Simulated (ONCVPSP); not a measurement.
# Lu: an ONCV potential and its near relatives, part 2 of 3

Aim: generate and test one potential in full, then change a few of its settings and see what happens to hardness, ghosts and transferability.

ONCVPSP 4.0.1; first potential PBEsol, scalar-relativistic. Step numbers count through all parts.

### Step 6. Variant: p: nproj 3 → 2; d: qcut 5.1 → 5.4 1/bohr

Contents of Lu.dat:

```
# ATOM AND REFERENCE CONFIGURATION
# atsym  z   nc   nv     iexc    psfile
  Lu 71.00    9    4  -116133      upf
#
#   n    l    f
    1    0    2.00
    2    0    2.00
    2    1    6.00
    3    0    2.00
    3    1    6.00
    3    2   10.00
    4    0    2.00
    4    1    6.00
    4    2   10.00
    4    3   14.00
    5    0    2.00
    5    1    6.00
    5    2    1.00
#
# PSEUDOPOTENTIAL AND OPTIMIZATION
# lmax
    3
#
#   l,   rc,      ep,       ncon, nbas, qcut
    0    1.35    0.00    5    8    5.40
    1    1.25    0.00    5    9    6.90
    2    2.50    0.00    4    9    5.40
    3    0.65    0.00    3    8   29.10
#
# LOCAL POTENTIAL
# lloc, lpopt,  rc(5),   dvloc0
    4    5    0.45    6.00
#
# VANDERBILT-KLEINMAN-BYLANDER PROJECTORs
# l, nproj, debl
    0    2    2.70
    1    2    2.20
    2    1    0.70
    3    2    3.90
#
# MODEL CORE CHARGE
# icmod, fcfact, rcfact
    0    0.00    0.00
#
# LOG DERIVATIVE ANALYSIS
# epsh1, epsh2, depsh
   -4.00    5.00    0.02
#
# OUTPUT GRID
# rlmax, drl
    6.00    0.01
#
# TEST CONFIGURATIONS
# ncnf
    4
# nvcnf
#   n    l    f
    5
    4    3   14.00
    5    0    2.00
    5    1    6.00
    5    2    1.00
    6    0    2.00
#
    5
    4    3   14.00
    5    0    2.00
    5    1    6.00
    5    2    1.00
    6    0    1.00
#
    4
    4    3   14.00
    5    0    2.00
    5    1    6.00
    5    2    0.00
#
    5
    4    3   13.00
    5    0    2.00
    5    1    6.00
    5    2    1.00
    6    0    2.00
#
```

Started as:

```sh
$ oncvpsp.x < Lu.dat > Lu.out
```

Output in Lu.out (without the consistency checks and plot data):

```text
ONCVPSP  (Optimized Norm-Conservinng Vanderbilt PSeudopotential)
scalar-relativistic version 4.0.1

[... all-electron levels as in step 2 ...]

Begin loop to  construct optimized pseudo wave functions
and semi-local pseudopoentials for all angular momenta

WARNING wellstate: negative energy specified for n= 6 l=  0
WARNING scattering state with energy  0.25000000
WARNING will be used for the first projector

   Wellstate for l =  0  n =  7
     eigenvalue =   0.2500
     asymptotic potential =   0.7500
     half-point radius =  4.1134

Calculating optimized projector #   1

 for l=   0

    Fraction of norm inside rc  0.714159
    Optimizing pswf for qcut=   5.41 a_B^-1,  ecut=  14.63 Ha
    Residual kinetic energy error=  3.63D-02 Ha

    Energy error per electron        Cutoff
         Ha          eV             Ha
         0.01000     0.27211       33.61
         0.00100     0.02721       79.23
         0.00010     0.00272       93.21
         0.00001     0.00027      103.41

Calculating optimized projector #   2

 for l=   0

    Fraction of norm inside rc  0.032842
    Optimizing pswf for qcut=   5.41 a_B^-1,  ecut=  14.63 Ha
    Residual kinetic energy error=  7.26D-03 Ha

    Energy error per electron        Cutoff
         Ha          eV             Ha
         0.01000     0.27211       13.64
         0.00100     0.02721       32.47
         0.00010     0.00272       69.77
         0.00001     0.00027       89.34

   Wellstate for l =  1  n =  7
     eigenvalue =   0.4964
     asymptotic potential =   0.9964
     half-point radius =  4.3195

Calculating optimized projector #   1

 for l=   1

    Fraction of norm inside rc  0.426994
    Optimizing pswf for qcut=   6.92 a_B^-1,  ecut=  23.91 Ha
    Residual kinetic energy error=  2.19D-03 Ha

    Energy error per electron        Cutoff
         Ha          eV             Ha
         0.01000     0.27211       19.15
         0.00100     0.02721       27.64
         0.00010     0.00272       82.46
         0.00001     0.00027      140.81

Calculating optimized projector #   2

 for l=   1

    Fraction of norm inside rc  0.041482
    Optimizing pswf for qcut=   6.92 a_B^-1,  ecut=  23.91 Ha
    Residual kinetic energy error=  1.01D-03 Ha

    Energy error per electron        Cutoff
         Ha          eV             Ha
         0.01000     0.27211       11.70
         0.00100     0.02721       24.22
         0.00010     0.00272      177.75
         0.00001     0.00027      213.57

Calculating optimized projector #   1

 for l=   2

    Fraction of norm inside rc  0.669544
    Optimizing pswf for qcut=   5.41 a_B^-1,  ecut=  14.62 Ha
    Residual kinetic energy error=  3.07D-06 Ha

    Energy error per electron        Cutoff
         Ha          eV             Ha
         0.01000     0.27211        7.63
         0.00100     0.02721       10.19
         0.00010     0.00272       12.10
         0.00001     0.00027       13.95

   Wellstate for l =  3  n =  6
     eigenvalue =   3.0057
     asymptotic potential =   3.5057
     half-point radius =  2.3879

Calculating optimized projector #   1

 for l=   3

    Fraction of norm inside rc  0.535879
    Optimizing pswf for qcut=  29.11 a_B^-1,  ecut= 423.80 Ha
    Residual kinetic energy error=  6.44D-07 Ha

    Energy error per electron        Cutoff
         Ha          eV             Ha
         0.01000     0.27211      269.11
         0.00100     0.02721      314.15
         0.00010     0.00272      349.58
         0.00001     0.00027      379.03

Calculating optimized projector #   2

 for l=   3

    Fraction of norm inside rc  0.027085
    Optimizing pswf for qcut=  29.11 a_B^-1,  ecut= 423.80 Ha
    Residual kinetic energy error=  1.78D-08 Ha

    Energy error per electron        Cutoff
         Ha          eV             Ha
         0.01000     0.27211      217.39
         0.00100     0.02721      274.05
         0.00010     0.00272      319.80
         0.00001     0.00027      356.37

Construct Vanderbilt / Kleinmman-Bylander projectors

B matrix Hermiticity error, ll=   0
   1   2   -3.4432E-04

  Orthonormal projector coefficients  4.1951E+01  3.7230E+00

B matrix Hermiticity error, ll=   1
   1   2   -2.1521E-04

  Orthonormal projector coefficients  3.3686E+01  5.8605E+00

B matrix Hermiticity error, ll=   3
   1   2   -8.9422E-04

  Orthonormal projector coefficients -2.8455E+01 -7.4148E+00

Pseudoatom total energy -270.228720

Diagnostic tests using Vanderbilt-Kleinman-Bylander pseudopotentials
  1 or more projectors used as specified by nproj input data

   l    rcore       rmatch      e in        delta e   norm test  slope test

   0   1.3552033   1.3963502  -2.7857732  -0.0000276   1.0001518   1.0001676
   0   1.3552033   1.3963502   0.2500000  -0.0000699   1.0008145   1.0008145

   1   1.2538070   1.2918753  -1.7035819  -0.0000105   1.0001293   1.0001965
   1   1.2538070   1.2918753   0.4964181   0.0000174   1.0004415   1.0004415

   2   2.5095535   2.5857490  -0.5517275  -0.0000004   0.9999999   1.0000050

   3   0.6532069   0.6730397  -0.8943080   0.0003615   1.0004920   1.0000860
   3   0.6532069   0.6730397   3.0056920  -0.0004814   1.0012002   1.0012002

 Testing for bound ghosts
   n   l    E NL Schr. Eq   E Basis Diag.   E Cutoff

       0                      -58.974727    142.87  WARNING - GHOST(-)
   1   0       -2.785801       -2.785709    142.87

       1                      -24.771582    250.52  WARNING - GHOST(-)
   2   1       -1.703592       -1.700344    250.52

       2                       -9.986674     54.69  WARNING - GHOST(-)
   3   2       -0.551728       -0.551393     54.69

   4   3       -0.893947       -0.834514    909.42

 Testing for highly-localized positive-energy ghosts
       l    <radius>/rc     E Basis Diag.   E Cutoff

       0        0.266716        1.663025    142.87  WARNING - GHOST(+)

       3        0.996795       -0.834514    909.42  WARNING - GHOST(+)

Test configuration 0

   n   l     f        eae           eps        diff
   1   0  2.0000-2323.92213374
   2   0  2.0000 -396.04477677
   2   1  6.0000 -348.49921769
   3   0  2.0000  -90.16069655
   3   1  6.0000  -75.89593389
   3   2 10.0000  -58.77080778
   4   0  2.0000  -18.36963001
   4   1  6.0000  -13.68909105
   4   2 10.0000   -7.58696013
   4   3 14.0000   -0.89430801   -0.89394653    3.61D-04
   5   0  2.0000   -2.78577317   -2.78580080   -2.76D-05
   5   1  6.0000   -1.70358191   -1.70359238   -1.05D-05
   5   2  1.0000   -0.55172754   -0.55172796   -4.15D-07

    Total energies and differences
      AE_ref= -1.45581254D+04  AE_tst= -1.45581254D+04  dif=  0.00D+00
      PS_ref= -2.70228720D+02  PS_tst= -2.70228720D+02  dif=  1.14D-13
      PSP excitation error= -1.14D-13

Test configuration 1

psatom: WARNING lschvkbb convergence error n,l,iter=   3   2  52
ea(ii),et,emin,emax -7.846088E-02 -7.061479E-02 -7.061479E-02 -7.061479E-02
run_config: WARNING for fully non-local PS atom, stg. 2
 WARNING no output for configuration 2

Test configuration 2

   n   l     f        eae           eps        diff
   1   0  2.0000-2323.62724347
   2   0  2.0000 -395.75189771
   2   1  6.0000 -348.20620746
   3   0  2.0000  -89.86888019
   3   1  6.0000  -75.60409935
   3   2 10.0000  -58.47893326
   4   0  2.0000  -18.07745598
   4   1  6.0000  -13.39680415
   4   2 10.0000   -7.29459369
   4   3 14.0000   -0.60206808   -0.60143560    6.32D-04
   5   0  2.0000   -2.49260225   -2.49252214    8.01D-05
   5   1  6.0000   -1.41190637   -1.41185173    5.46D-05
   5   2  1.0000   -0.29042168   -0.29040704    1.46D-05
   6   0  1.0000   -0.37586691   -0.37586626    6.51D-07

    Total energies and differences
      AE_ref= -1.45581254D+04  AE_tst= -1.45586113D+04  dif= -4.86D-01
      PS_ref= -2.70228720D+02  PS_tst= -2.70714756D+02  dif= -4.86D-01
      PSP excitation error=  1.52D-04

Test configuration 3

   n   l     f        eae           eps        diff
   1   0  2.0000-2324.36129117
   2   0  2.0000 -396.48535396
   2   1  6.0000 -348.93993517
   3   0  2.0000  -90.59661396
   3   1  6.0000  -76.33190387
   3   2 10.0000  -59.20750540
   4   0  2.0000  -18.80664834
   4   1  6.0000  -14.12670786
   4   2 10.0000   -8.02549084
   4   3 14.0000   -1.33244065   -1.32895596    3.48D-03
   5   0  2.0000   -3.22559979   -3.22544395    1.56D-04
   5   1  6.0000   -2.13207853   -2.13223308   -1.55D-04

    Total energies and differences
      AE_ref= -1.45581254D+04  AE_tst= -1.45573940D+04  dif=  7.31D-01
      PS_ref= -2.70228720D+02  PS_tst= -2.69497136D+02  dif=  7.32D-01
      PSP excitation error= -1.39D-04

Test configuration 4

   n   l     f        eae           eps        diff
   1   0  2.0000-2323.99616159
   2   0  2.0000 -396.14568058
   2   1  6.0000 -348.59679134
   3   0  2.0000  -90.29533316
   3   1  6.0000  -76.02996482
   3   2 10.0000  -58.90182483
   4   0  2.0000  -18.48765828
   4   1  6.0000  -13.80029674
   4   2 10.0000   -7.68840096
   4   3 13.0000   -0.96043970   -0.97185111   -1.14D-02
   5   0  2.0000   -2.73840483   -2.73711032    1.29D-03
   5   1  6.0000   -1.61804767   -1.61536899    2.68D-03
   5   2  1.0000   -0.39822839   -0.39541917    2.81D-03
   6   0  2.0000   -0.43185949   -0.43213738   -2.78D-04

    Total energies and differences
      AE_ref= -1.45581254D+04  AE_tst= -1.45582366D+04  dif= -1.11D-01
      PS_ref= -2.70228720D+02  PS_tst= -2.70337371D+02  dif= -1.09D-01
      PSP excitation error= -2.58D-03
```

It took 8.1 s on 1 thread, shared host.

The projector energies used in the s channel were -2.786, 0.250 Ha; the program set a typed value aside.

1 test gave no usable energy difference (4f14 5s2 5p6 5d1 6s2).

Excitation and ionisation energies from 4f14 5s2 5p6 5d1, with the error of the potential.

| valence configuration | charge | ΔE all-electron (eV) | error AE − PS (meV) |
| --- | --- | --- | --- |
| 4f14 5s2 5p6 5d1 6s1 | +1 | -13.222 | +4.1 |
| 4f14 5s2 5p6 5d0 | +3 | 19.904 | -3.8 |
| 4f13 5s2 5p6 5d1 6s2 | +1 | -3.027 | -70 |

Compared with the first run, the loose cutoff stays at 314 Ha, the largest error in the tests that it solved is -70 meV (4f13 5s2 5p6 5d1 6s2) and a bound ghost remains (s, p, d).

(Part 2 of 3 ends here.)
